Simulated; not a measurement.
# TaGaMo3: a trial structure relaxed

Aim: relax a trial structure of TaGaMo3 and see where it ends.

Computed with an electronic-structure code (DFT PBE, scalar-relativistic, plane waves, PAW, unless a step's input says otherwise).

2 further runs of the same task are left out: 1 that didn't finish, 1 set aside as unsound or not needed.

## 1. The structure to begin with

The structure is cubic, space group Pm-3m (No. 221). The conventional cell has a = 4.310 Å, b = 4.310 Å, c = 4.310 Å, α = 90.00°, β = 90.00°, γ = 90.00°. Ta (site symmetry m-3m) is surrounded by 12 Mo at 3.05 Å. Ga (site symmetry m-3m) is surrounded by 6 Mo at 2.16 Å. Mo (site symmetry 4/mmm) has 2 Ga at 2.16 Å as nearest neighbours.

As a file:

```xyz
5
Lattice="4.3103 0.0000 0.0000 0.0000 4.3103 0.0000 0.0000 0.0000 4.3103" Properties=species:S:1:pos:R:3 pbc="T T T"
Ta    0.0000    0.0000    0.0000
Ga    2.1552    2.1552    2.1552
Mo    0.0000    2.1552    2.1552
Mo    2.1552    0.0000    2.1552
Mo    2.1552    2.1552    0.0000
```

Recipe of the guess: species swapped into a database cell of CeBPd3 (Pm-3m, No. 221), with Ta on the Ce sites, Ga on the B sites and Mo on the Pd sites. Its size is a rough estimate.

## 2. The guess as it stands, on a coarse mesh

File input.yaml:

```yaml
crystal:
  lattice:
    - [4.31032456, 0.0, 0.0]
    - [0.0, 4.31032456, 0.0]
    - [0.0, 0.0, 4.31032456]
  atoms:
    - { symbol: Ta, position: [0.0, 0.0, 0.0] }
    - { symbol: Ga, position: [0.5, 0.5, 0.5] }
    - { symbol: Mo, position: [0.0, 0.5, 0.5] }
    - { symbol: Mo, position: [0.5, 0.0, 0.5] }
    - { symbol: Mo, position: [0.5, 0.5, 0.0] }
basis:
  ecutwfc: 420
kpoints:
  mp_grid: { grid: [4, 4, 4] }
hamiltonian:
  xc: pbe
scf:
  occupations: { method: gaussian, width: 0.1 }
  lower_state_search: "off"
output:
  forces: true
  stress: true
  eigenvalues: true
```

Started as:

```sh
> dft run input.yaml --threads 1 --pin off --max-ram 2560MiB --backend cpu --events-out ev --progress --plain --runs-dir out
```

The log of the run (excerpt; [...] marks lines left out):

```text
Warning: RAYON_NUM_THREADS=1 ignored (pool sized by the plan → 1); use --threads N
[...]
Pseudopotentials: kind: paw
Pseudopotential: Ta, paw, valence charge 13, recommended cutoff 420 eV (normal), Ta.paw
Pseudopotential: Ga, paw, valence charge 13, recommended cutoff 420 eV (normal), Ga.paw
Pseudopotential: Mo, paw, valence charge 14, recommended cutoff 420 eV (normal), Mo.paw
Functional definition: PBE
[...]
Crystal: 5 atoms, lattice volume = 80.081 Å³
Basis set: ecut = 420 eV, 1551 PW (Γ), exchange–correlation on 60×60×60 points (8 copies of the dense FFT grid, shifted against one another)
Bands: 41, of which v1, the nominal top of the filled ones, is band 34 counted from 1 (33 counted from 0)
Symmetry: 48 space group operations
Space group: Pm-3m (ITA 221), of the structure as read, at distance tolerance 4.3e-5 Å
k-points: 10 of 64
[...]
SCF iter   1: F=—  HF=-28574.861052 eV  |F-HF|=—  |Δ(HF+E_count)|=         —  Δρ=1.70e-2  dr2=4.72e-1  ethr=1.77e-3  ⟨swp⟩=5.1  Hψ=1597  notcnv=0
[...]
SCF iter   8: F=-28574.801411 eV  HF=-28574.801411 eV  |F-HF|=1.31e-9  |Δ(HF+E_count)|=   3.28e-8  Δρ=2.79e-6  dr2=6.33e-9  ethr=1.47e-10  ⟨swp⟩=7.5  Hψ=1429  notcnv=0
[...]
SCF converged after 8 iterations
Free energy (F): -28574.801411 eV
[...]
E sigma→0 (E₀):  -28574.779012 eV
Entropy (-TS):   -0.044797 eV (-8.959 meV/atom)
Fermi energy:    18.531492 eV
[...]
--- Forces (eV/Å), atoms counted from 1 ---
  atom   1  Ta    -0.00000000     0.00000000     0.00000000
  atom   2  Ga    -0.00000000     0.00000000     0.00000000
  atom   3  Mo     0.00000000     0.00000000     0.00000000
  atom   4  Mo    -0.00000000    -0.00000000    -0.00000000
  atom   5  Mo     0.00000000    -0.00000000    -0.00000000
[...]
--- Stress (GPa, compression-positive) ---
       39.367250       0.000000       0.000000
        0.000000      39.367250       0.000000
        0.000000       0.000000      39.367250
  P = ⅓ Tr σ = 39.3673 GPa (393.673 kbar)
--- Band table (eV; the first three rows and the last of 10) ---
[...]
```

Wall time 2.6 s (1 thread of Intel Xeon Platinum 8259CL at 2.50GHz (Skylake/Cascade Lake), shared host); peak memory 0.39 GiB.

From the probe: pressure 39.4 GPa, largest force 0.00 eV/Å, gap on this mesh none (metal). A guess like this is first relaxed loosely on the coarse mesh.

## 3. A loose first relaxation

Changes to input.yaml since step 2:

```diff
@@ -24 +24,6 @@
   eigenvalues: true
+relax:
+  adjacent_minimum: "off"
+  f_tol: 0.04
+  max_steps: 70
+  cell: { stress_tol: 0.4 }
```

Started as:

```sh
> dft run input.yaml --threads 1 --pin off --max-ram 2560MiB --backend cpu --events-out ev --progress --plain --runs-dir out
```

The log of the run:

```text
Warning: RAYON_NUM_THREADS=1 ignored (pool sized by the plan → 1); use --threads N
Engine: dft, x86_64-unknown-linux-gnu
[... 5 set-up lines as earlier in the session ...]
  parameter kappa = 0.804
  parameter beta = 0.06672455060314922
  exchange = pbe_x(kappa = kappa, mu = beta*pi^2/3)
  correlation = pbe_c(beta = beta)
Crystal: 5 atoms, lattice volume = 80.081 Å³
Basis set: ecut = 420 eV, 1551 PW (Γ), exchange–correlation on 60×60×60 points (8 copies of the dense FFT grid, shifted against one another)
Bands: 41, of which v1, the nominal top of the filled ones, is band 34 counted from 1 (33 counted from 0)
[... 2 set-up lines as earlier in the session ...]
k-points: 10 of 64
Non-local potential: Ta, projectors of the file, l = 0: 3, l = 1: 2, l = 2: 2, l = 3: 1
Non-local potential: Ga, projectors of the file, l = 0: 2, l = 1: 2, l = 2: 3, l = 3: 1
Non-local potential: Mo, projectors of the file, l = 0: 3, l = 1: 2, l = 2: 2, l = 3: 1
PAW form: soft (Blöchl's): semilocal exchange-correlation on the pseudo side does not see the compensation charge
PAW one-centre angular grid: Ta, 590 points (default); XC on 64 Gauss nodes
PAW one-centre angular grid: Ga, 590 points (default); XC on 64 Gauss nodes
PAW one-centre angular grid: Mo, 590 points (default); XC on 64 Gauss nodes
Initial density: superposition of atomic densities (neutral atoms: chi_scale 0, normalization atom), corrected by the library's trained network
Initial wavefunctions: pseudopotential atomic-orbital guess
Functional: x = pbe(κ = 0.804, μ = 0.2195149727645171), c = pbe(β = 0.06672455060314922)
SCF iter   1: F=—  HF=-28574.861052 eV  |F-HF|=—  |Δ(HF+E_count)|=         —  Δρ=1.70e-2  dr2=4.72e-1  ethr=1.77e-3  ⟨swp⟩=5.1  Hψ=1597  notcnv=0
preconditioner: auto → Kerker (q_TF=auto, 2.655 Å⁻¹)  [metal: Δε(μ)=0.069 eV  Ē_g=7.861 eV  σ=0.100 eV  W_gap=0.34  n_scr=26 (ndim 8)  ℏωp=24.9 eV  f_vac=0.000  D(μ)=8.47/eV (n_scr^D=122)]
SCF iter   2: F=—  HF=-28574.814495 eV  |F-HF|=—  |Δ(HF+E_count)|=   4.66e-2  Δρ=8.17e-3  dr2=1.07e-1  ethr=6.95e-4  ⟨swp⟩=1.4  Hψ=501  notcnv=0  defer=4
SCF iter   3: F=—  HF=-28574.803085 eV  |F-HF|=—  |Δ(HF+E_count)|=   1.14e-2  Δρ=2.24e-3  dr2=2.98e-3  ethr=1.57e-4  ⟨swp⟩=2.0  Hψ=519  notcnv=0  defer=4
SCF iter   4: F=—  HF=-28574.801357 eV  |F-HF|=—  |Δ(HF+E_count)|=   1.73e-3  Δρ=9.36e-4  dr2=5.96e-4  ethr=4.38e-6  ⟨swp⟩=2.0  Hψ=579  notcnv=0  defer=4
SCF iter   5: F=—  HF=-28574.801325 eV  |F-HF|=—  |Δ(HF+E_count)|=   3.23e-5  Δρ=2.27e-4  dr2=3.13e-5  ethr=8.76e-7  ⟨swp⟩=2.0  Hψ=567  notcnv=0  defer=4
SCF iter   6: F=—  HF=-28574.801411 eV  |F-HF|=—  |Δ(HF+E_count)|=   8.59e-5  Δρ=4.43e-5  dr2=3.18e-6  ethr=4.61e-8  ⟨swp⟩=2.0  Hψ=537  notcnv=0  defer=5
SCF iter   7: F=—  HF=-28574.801411 eV  |F-HF|=—  |Δ(HF+E_count)|=   1.44e-7  Δρ=1.26e-5  dr2=1.40e-7  ethr=4.68e-9  ⟨swp⟩=2.0  Hψ=578  notcnv=0  defer=5
SCF iter   8: F=-28574.801411 eV  HF=-28574.801411 eV  |F-HF|=1.31e-9  |Δ(HF+E_count)|=   3.28e-8  Δρ=2.79e-6  dr2=6.33e-9  ethr=1.47e-10  ⟨swp⟩=7.5  Hψ=1429  notcnv=0
SCF 1 converged in 8 iterations: F = -28574.801411 eV  dr2 = 6.33e-9
relax step   1: F+E_penalty+E_count = -28574.80141064 eV  Δ(F+E_penalty+E_count) = +0.000e0 eV  max|allowed force component| = 2.853e-29 eV/Å  Δτ_max = 0.0000 Å  P = +39.367 GPa  Ω = 80.081 Å³  (8 SCF iters, dr2 threshold 1.00e-7 eV, accepted)
Crystal: 5 atoms, lattice volume = 92.373 Å³
Basis set: ecut = 420 eV, 1839 PW (Γ), exchange–correlation on 60×60×60 points (8 copies of the dense FFT grid, shifted against one another)
Initial density: handed on by an earlier stage of this run
Initial wavefunctions: those handed on with the density
iter 1 solved again at ethr=3.32e-4 eV; its pass at ethr=3.10e-3 eV (dr2=2.26e-1 eV) is discarded
SCF iter   1: F=—  HF=-28576.319649 eV  |F-HF|=—  |Δ(HF+E_count)|=         —  Δρ=1.28e-2  dr2=2.24e-1  ethr=3.32e-4  ⟨swp⟩=1.0  Hψ=2252  notcnv=0
preconditioner: auto → Kerker (q_TF=auto, 2.592 Å⁻¹)  [metal: Δε(μ)=0.020 eV  Ē_g=7.162 eV  σ=0.100 eV  W_gap=0.11  n_scr=26 (ndim 8)  ℏωp=23.2 eV  f_vac=0.000  D(μ)=9.13/eV (n_scr^D=122)]
SCF iter   2: F=—  HF=-28576.293833 eV  |F-HF|=—  |Δ(HF+E_count)|=   2.58e-2  Δρ=6.85e-3  dr2=4.93e-2  ethr=3.29e-4  ⟨swp⟩=1.9  Hψ=427  notcnv=0
SCF iter   3: F=—  HF=-28576.290751 eV  |F-HF|=—  |Δ(HF+E_count)|=   3.08e-3  Δρ=2.52e-3  dr2=4.13e-3  ethr=7.25e-5  ⟨swp⟩=2.0  Hψ=609  notcnv=0
SCF iter   4: F=—  HF=-28576.287560 eV  |F-HF|=—  |Δ(HF+E_count)|=   3.19e-3  Δρ=9.87e-4  dr2=7.16e-4  ethr=6.07e-6  ⟨swp⟩=2.9  Hψ=585  notcnv=0
SCF iter   5: F=—  HF=-28576.287576 eV  |F-HF|=—  |Δ(HF+E_count)|=   1.61e-5  Δρ=1.54e-4  dr2=1.97e-5  ethr=1.05e-6  ⟨swp⟩=2.0  Hψ=619  notcnv=0
SCF iter   6: F=—  HF=-28576.287690 eV  |F-HF|=—  |Δ(HF+E_count)|=   1.14e-4  Δρ=5.68e-5  dr2=3.60e-6  ethr=2.90e-8  ⟨swp⟩=3.0  Hψ=755  notcnv=0
SCF iter   7: F=-28576.287689 eV  HF=-28576.287689 eV  |F-HF|=3.77e-7  |Δ(HF+E_count)|=   7.58e-7  Δρ=1.41e-5  dr2=3.00e-7  ethr=7.35e-10  ⟨swp⟩=4.7  Hψ=1905  notcnv=0
SCF 2 converged in 7 iterations: F = -28576.287689 eV  dr2 = 3.00e-7
relax step   2: F+E_penalty+E_count = -28576.28768865 eV  Δ(F+E_penalty+E_count) = -1.486e0 eV  max|allowed force component| = 2.335e-29 eV/Å  Δτ_max = 0.0000 Å  P = +3.707 GPa  Ω = 92.373 Å³  energy of the carried Pulay correction = -5.084e-3 eV  (7 SCF iters, dr2 threshold 5.00e-7 eV, accepted)
Crystal: 5 atoms, lattice volume = 93.870 Å³
iter 1 solved again at ethr=5.20e-6 eV; its pass at ethr=3.10e-3 eV (dr2=3.54e-3 eV) is discarded
SCF iter   1: F=—  HF=-28576.308640 eV  |F-HF|=—  |Δ(HF+E_count)|=         —  Δρ=1.54e-3  dr2=3.54e-3  ethr=5.20e-6  ⟨swp⟩=1.4  Hψ=1954  notcnv=0
preconditioner: auto → Kerker (q_TF=auto, 2.586 Å⁻¹)  [metal: Δε(μ)=0.040 eV  Ē_g=7.097 eV  σ=0.100 eV  W_gap=0.22  n_scr=26 (ndim 8)  ℏωp=23.0 eV  f_vac=0.000  D(μ)=8.09/eV (n_scr^D=92)]
SCF iter   2: F=—  HF=-28576.308175 eV  |F-HF|=—  |Δ(HF+E_count)|=   4.65e-4  Δρ=7.71e-4  dr2=6.82e-4  ethr=5.20e-6  ⟨swp⟩=1.9  Hψ=429  notcnv=0
SCF iter   3: F=—  HF=-28576.308081 eV  |F-HF|=—  |Δ(HF+E_count)|=   9.37e-5  Δρ=1.72e-4  dr2=2.37e-5  ethr=1.00e-6  ⟨swp⟩=2.0  Hψ=537  notcnv=0
SCF iter   4: F=—  HF=-28576.308201 eV  |F-HF|=—  |Δ(HF+E_count)|=   1.20e-4  Δρ=8.67e-5  dr2=4.22e-6  ethr=3.49e-8  ⟨swp⟩=2.4  Hψ=667  notcnv=0
SCF iter   5: F=—  HF=-28576.308196 eV  |F-HF|=—  |Δ(HF+E_count)|=   5.18e-6  Δρ=2.60e-5  dr2=5.23e-7  ethr=6.21e-9  ⟨swp⟩=3.0  Hψ=625  notcnv=0
SCF iter   6: F=-28576.308196 eV  HF=-28576.308196 eV  |F-HF|=8.14e-8  |Δ(HF+E_count)|=   8.85e-8  Δρ=6.18e-6  dr2=4.35e-8  ethr=7.35e-10  ⟨swp⟩=5.7  Hψ=1718  notcnv=0
SCF 3 converged in 6 iterations: F = -28576.308196 eV  dr2 = 4.35e-8
relax step   3: F+E_penalty+E_count = -28576.30819602 eV  Δ(F+E_penalty+E_count) = -2.051e-2 eV  max|allowed force component| = 8.520e-30 eV/Å  Δτ_max = 0.0000 Å  P = +0.848 GPa  Ω = 93.870 Å³  energy of the carried Pulay correction = -5.654e-3 eV  (6 SCF iters, dr2 threshold 5.00e-7 eV, accepted)
Crystal: 5 atoms, lattice volume = 94.323 Å³
iter 1 solved again at ethr=4.81e-7 eV; its pass at ethr=3.10e-3 eV (dr2=3.27e-4 eV) is discarded
SCF iter   1: F=—  HF=-28576.309194 eV  |F-HF|=—  |Δ(HF+E_count)|=         —  Δρ=4.62e-4  dr2=3.25e-4  ethr=4.81e-7  ⟨swp⟩=2.0  Hψ=1829  notcnv=0
preconditioner: auto → Kerker (q_TF=auto, 2.583 Å⁻¹)  [metal: Δε(μ)=0.043 eV  Ē_g=7.081 eV  σ=0.100 eV  W_gap=0.24  n_scr=26 (ndim 8)  ℏωp=22.9 eV  f_vac=0.000  D(μ)=7.98/eV (n_scr^D=92)]
SCF iter   2: F=—  HF=-28576.309269 eV  |F-HF|=—  |Δ(HF+E_count)|=   7.42e-5  Δρ=2.38e-4  dr2=6.35e-5  ethr=4.78e-7  ⟨swp⟩=1.9  Hψ=442  notcnv=0
SCF iter   3: F=—  HF=-28576.309263 eV  |F-HF|=—  |Δ(HF+E_count)|=   6.05e-6  Δρ=8.03e-5  dr2=4.69e-6  ethr=9.34e-8  ⟨swp⟩=2.0  Hψ=585  notcnv=0
SCF iter   4: F=—  HF=-28576.309259 eV  |F-HF|=—  |Δ(HF+E_count)|=   3.34e-6  Δρ=3.55e-5  dr2=9.47e-7  ethr=6.89e-9  ⟨swp⟩=2.9  Hψ=610  notcnv=0
iter 5 did not close the SCF: its close was put off for the readings that it lacked (scf_convergence_deferred on its scf_iter line)
SCF iter   5: F=-28576.309259 eV  HF=-28576.309259 eV  |F-HF|=5.77e-8  |Δ(HF+E_count)|=   8.00e-9  Δρ=6.28e-6  dr2=3.69e-8  ethr=1.39e-9  ⟨swp⟩=2.2  Hψ=663  notcnv=0
SCF iter   6: F=-28576.309259 eV  HF=-28576.309259 eV  |F-HF|=3.53e-9  |Δ(HF+E_count)|=   2.12e-8  Δρ=2.13e-6  dr2=4.69e-9  ethr=5.43e-11  ⟨swp⟩=2.2  Hψ=1491  notcnv=0
SCF 4 converged in 6 iterations: F = -28576.309259 eV  dr2 = 4.69e-9
relax step   4: F+E_penalty+E_count = -28576.30925924 eV  Δ(F+E_penalty+E_count) = -1.063e-3 eV  max|allowed force component| = 5.575e-30 eV/Å  Δτ_max = 0.0000 Å  P = +0.029 GPa  Ω = 94.323 Å³  energy of the carried Pulay correction = -5.824e-3 eV  (6 SCF iters, dr2 threshold 5.00e-7 eV, accepted)
Basis set: ecut = 420 eV, 1839 PW (Γ), exchange–correlation on 64×64×64 points (8 copies of the dense FFT grid, shifted against one another)
Initial wavefunctions: pseudopotential atomic-orbital guess (no wavefunctions were taken with the density)
iter 1 solved again at ethr=5.11e-8 eV; its pass at ethr=3.10e-3 eV (dr2=3.48e-5 eV) is discarded
SCF iter   1: F=—  HF=-28576.314383 eV  |F-HF|=—  |Δ(HF+E_count)|=         —  Δρ=1.04e-3  dr2=3.15e-5  ethr=5.11e-8  ⟨swp⟩=3.3  Hψ=2541  notcnv=0
preconditioner: auto → Kerker (q_TF=auto, 2.583 Å⁻¹)  [metal: Δε(μ)=0.043 eV  Ē_g=7.082 eV  σ=0.100 eV  W_gap=0.24  n_scr=26 (ndim 8)  ℏωp=22.9 eV  f_vac=0.000  D(μ)=7.93/eV (n_scr^D=80)]
SCF iter   2: F=—  HF=-28576.315994 eV  |F-HF|=—  |Δ(HF+E_count)|=   1.61e-3  Δρ=5.32e-4  dr2=8.32e-6  ethr=4.63e-8  ⟨swp⟩=1.0  Hψ=410  notcnv=0
SCF iter   3: F=—  HF=-28576.316531 eV  |F-HF|=—  |Δ(HF+E_count)|=   5.37e-4  Δρ=2.04e-5  dr2=2.36e-7  ethr=1.22e-8  ⟨swp⟩=2.8  Hψ=715  notcnv=0
SCF iter   4: F=—  HF=-28576.316530 eV  |F-HF|=—  |Δ(HF+E_count)|=   1.62e-6  Δρ=7.28e-6  dr2=1.27e-8  ethr=3.48e-10  ⟨swp⟩=2.0  Hψ=564  notcnv=0
iter 5 did not close the SCF: its close was put off for the readings that it lacked (scf_convergence_deferred on its scf_iter line)
SCF iter   5: F=-28576.316530 eV  HF=-28576.316530 eV  |F-HF|=3.89e-10  |Δ(HF+E_count)|=   4.83e-8  Δρ=1.38e-6  dr2=1.56e-9  ethr=1.86e-11  ⟨swp⟩=2.1  Hψ=597  notcnv=0
SCF iter   6: F=-28576.316530 eV  HF=-28576.316530 eV  |F-HF|=0.00e0  |Δ(HF+E_count)|=  7.86e-10  Δρ=5.15e-7  dr2=1.58e-10  ethr=2.29e-12  ⟨swp⟩=2.2  Hψ=1327  notcnv=0
SCF 5 converged in 6 iterations: F = -28576.316530 eV  dr2 = 1.58e-10
relax step   5: F+E_penalty+E_count = -28576.31652960 eV  Δ(F+E_penalty+E_count) = -7.270e-3 eV  max|allowed force component| = 4.418e-30 eV/Å  Δτ_max = 0.0000 Å  P = +0.088 GPa  Ω = 94.323 Å³  stress off target by 8.84e-2 GPa  SCF on the basis re-selected at this cell (its energy is not comparable with the rows above)  (6 SCF iters)
basis re-selected at this cell: Δ(F+E_penalty+E_count) = -7.270e-3 eV, ΔP = +0.060 GPa vs the last step (what re-selecting the basis moved, of the pressure what is left beyond the Pulay correction that the steps carried, after the strain that the cell walked since its last selection, with what the two solves' SCF thresholds leave and, on support functions, any second-order correction that the steps lacked; it is no measure of the basis error at this ecutwfc). The dense FFT grid was sized anew with the basis: this SCF ran on 32×32×32 points, the steps before it on 30×30×30, so part of this shift can come from that change (see relax.cell in the input reference). This SCF's stress stands 8.84e-2 GPa from its target on what of the cell is left free (relax.cell.stress_tol is 4.00e-1 GPa) and its largest allowed force component is 4.42e-30 eV/Å (relax.f_tol is 4.00e-2 eV/Å): within both
SCF converged after 6 iterations
Free energy (F): -28576.316530 eV
Harris-Foulkes:  -28576.316530 eV  (|F-HF|=0.00e0)
Internal energy: -28576.276902 eV  (E = F + TS)
E sigma→0 (E₀):  -28576.296716 eV
Entropy (-TS):   -0.039628 eV (-7.926 meV/atom)
Fermi energy:    15.241970 eV
--- Per-component energies (eV) ---
  E_band       = -510.062494
  E_kinetic    = 1793.754161
  E_local      = -5874.925116  (includes V_loc(G=0)·N_el)
  E_nonlocal   = 863.337170
  E_hartree    = 2295.239206
  E_xc         = -834.616559
  E_vxc        = -944.036452  (∫ρ·V_xc dr)
  E_paw        = -19979.428268  (= ΣΔE_a)
  E_vpaw       = -938.671376  (= ΣTr[D̂ρ^β])
  E_aug_tail   = 0.000168  (compensation charges beyond the density's cutoff)
  E_ewald      = -6839.637664
  E_smearing   = -0.039628  (= −TS)
  E_closure    = -0.000000  (closes the sum)
  Σ components = -28576.316530   (vs F -28576.316530, Δ=0.00e0)
--- Forces (eV/Å), atoms counted from 1 ---
  atom   1  Ta     0.00000000     0.00000000     0.00000000
  atom   2  Ga    -0.00000000    -0.00000000    -0.00000000
  atom   3  Mo    -0.00000000     0.00000000     0.00000000
  atom   4  Mo    -0.00000000     0.00000000     0.00000000
  atom   5  Mo     0.00000000     0.00000000     0.00000000
  max |Σ_I F_I| component: 6.05e-30 eV/Å
--- Stress (GPa, compression-positive) ---
        0.088423       0.000000      -0.000000
        0.000000       0.088423       0.000000
        0.000000       0.000000       0.088423
  P = ⅓ Tr σ = 0.0884 GPa (0.884 kbar)
--- Band table (eV; the first three rows and the last of 10) ---
  k-point 0: bands = ["-53.3229", "-45.5616", "-45.5149", "-45.5149", "-19.8716", "-19.8716", "-19.8716", "-19.6860", "-19.6860", "-19.6860", "-19.5355", "-19.5355", "-19.5355", "-19.4468", "-19.4468", "-19.4468", "0.4174", "0.4174", "0.6447", "0.6447", "0.6447", "6.0506", "10.1328", "12.1913", "12.1913", "12.4727", "12.4727", "12.4727", "14.8217", "14.8217", "14.8217", "15.6021", "15.6021", "15.6021", "16.2087", "16.2087", "17.5453", "17.6236", "17.6236", "17.6236", "18.0597"]
  k-point 1: bands = ["-53.3229", "-45.5556", "-45.5205", "-45.5149", "-19.8444", "-19.8444", "-19.8408", "-19.6937", "-19.6937", "-19.6870", "-19.5372", "-19.5372", "-19.5371", "-19.5002", "-19.4665", "-19.4665", "0.4179", "0.5126", "0.6455", "0.6671", "0.6671", "6.5347", "10.5183", "12.3132", "12.6149", "12.6609", "12.6609", "12.7247", "13.7455", "14.3972", "14.5323", "14.5323", "15.2169", "15.2169", "15.8307", "16.2865", "16.9620", "17.3131", "17.3989", "17.3989", "17.6250"]
  k-point 2: bands = ["-53.3229", "-45.5461", "-45.5294", "-45.5149", "-19.8070", "-19.8044", "-19.8044", "-19.7180", "-19.7180", "-19.6638", "-19.5806", "-19.5387", "-19.5192", "-19.5192", "-19.5023", "-19.5023", "0.4183", "0.6050", "0.6463", "0.6897", "0.6897", "7.2504", "10.6426", "12.4201", "12.7104", "13.0285", "13.0285", "13.2233", "13.2270", "13.7332", "13.7476", "13.7476", "15.1447", "15.8034", "15.8034", "15.9795", "16.2807", "16.2807", "16.3653", "16.5240", "17.6181"]
  k-point 9: bands = ["-53.3228", "-45.5293", "-45.5293", "-45.5293", "-20.0513", "-19.8264", "-19.8264", "-19.8264", "-19.6759", "-19.6759", "-19.5058", "-19.5058", "-19.5058", "-19.4500", "-19.4500", "-19.4500", "0.7319", "0.7319", "0.7319", "0.7344", "0.7344", "10.2588", "10.3655", "10.3655", "10.3655", "11.5072", "13.6676", "13.6676", "13.6676", "14.5164", "14.5164", "14.5164", "15.1017", "15.1017", "15.6528", "15.6528", "15.6528", "17.3794", "17.3794", "17.3794", "17.6733"]
--- Relaxed structure (4 steps of the walk, 4 accepted, 1 SCFs on fresh bases) ---
  F+E_penalty+E_count = -28576.31652960 eV   max|allowed force component| = 4.418e-30 eV/Å   (the final SCF, on the basis selected at the relaxed cell)
  cell:  # Å, volume = 94.3227 Å³
    - [4.552033000257016, -3.241982073051847e-33, 1.0271626370065259e-33]
    - [-2.4716100952969528e-33, 4.552033000257016, -8.024708101613482e-36]
    - [1.6691392851356043e-33, -8.024708101613482e-36, 4.552033000257016]
  atoms:
    - { symbol: Ta, position: [-5.399048997519228e-35, 2.1177304257267557e-36, -1.3963057752340582e-37] }
    - { symbol: Ga, position: [0.5, 0.5, 0.5] }
    - { symbol: Mo, position: [1.8617410336274315e-35, 0.5, 0.5] }
    - { symbol: Mo, position: [0.5, -1.8384692706506735e-36, 0.5] }
    - { symbol: Mo, position: [0.5, 0.5, -1.3963057752592143e-37] }
```

Run time: 16 s. Hardware: 1 thread of Intel Xeon Platinum 8259CL at 2.50GHz (Skylake/Cascade Lake), shared host; peak memory 0.43 GiB.

The steps of the relaxation:

```
step  E - E(step 1) (eV/cell)  largest force component (eV/Å)  pressure (GPa)  volume (Å³)
   1                   0.0000                          0.0000           39.37        80.08
   2                  -1.4863                          0.0000            3.71        92.37
   3                  -1.5068                          0.0000            0.85        93.87
   4                  -1.5078                          0.0000            0.03        94.32
   5                  -1.5151                          0.0000            0.09        94.32
```

Step 1 is the start. Step 5 repeats the geometry before it on a plane-wave basis chosen anew for that cell, so its energy need not be comparable with the rows above.

|  | before | after | change |
| --- | --- | --- | --- |
| a (Å) | 4.310 | 4.552 | +5.6 % |
| b (Å) | 4.310 | 4.552 | +5.6 % |
| c (Å) | 4.310 | 4.552 | +5.6 % |
| volume (Å³/atom) | 16.02 | 18.86 | +17.8 % |
| shortest distance (Å) | 2.155 | 2.276 | +5.6 % |
| space group (0.01 Å) | Pm-3m | Pm-3m | same |

Forces and stress were held to the start's 48 operations: a distortion of lower symmetry was not tested.

[end of part 1 of 2]
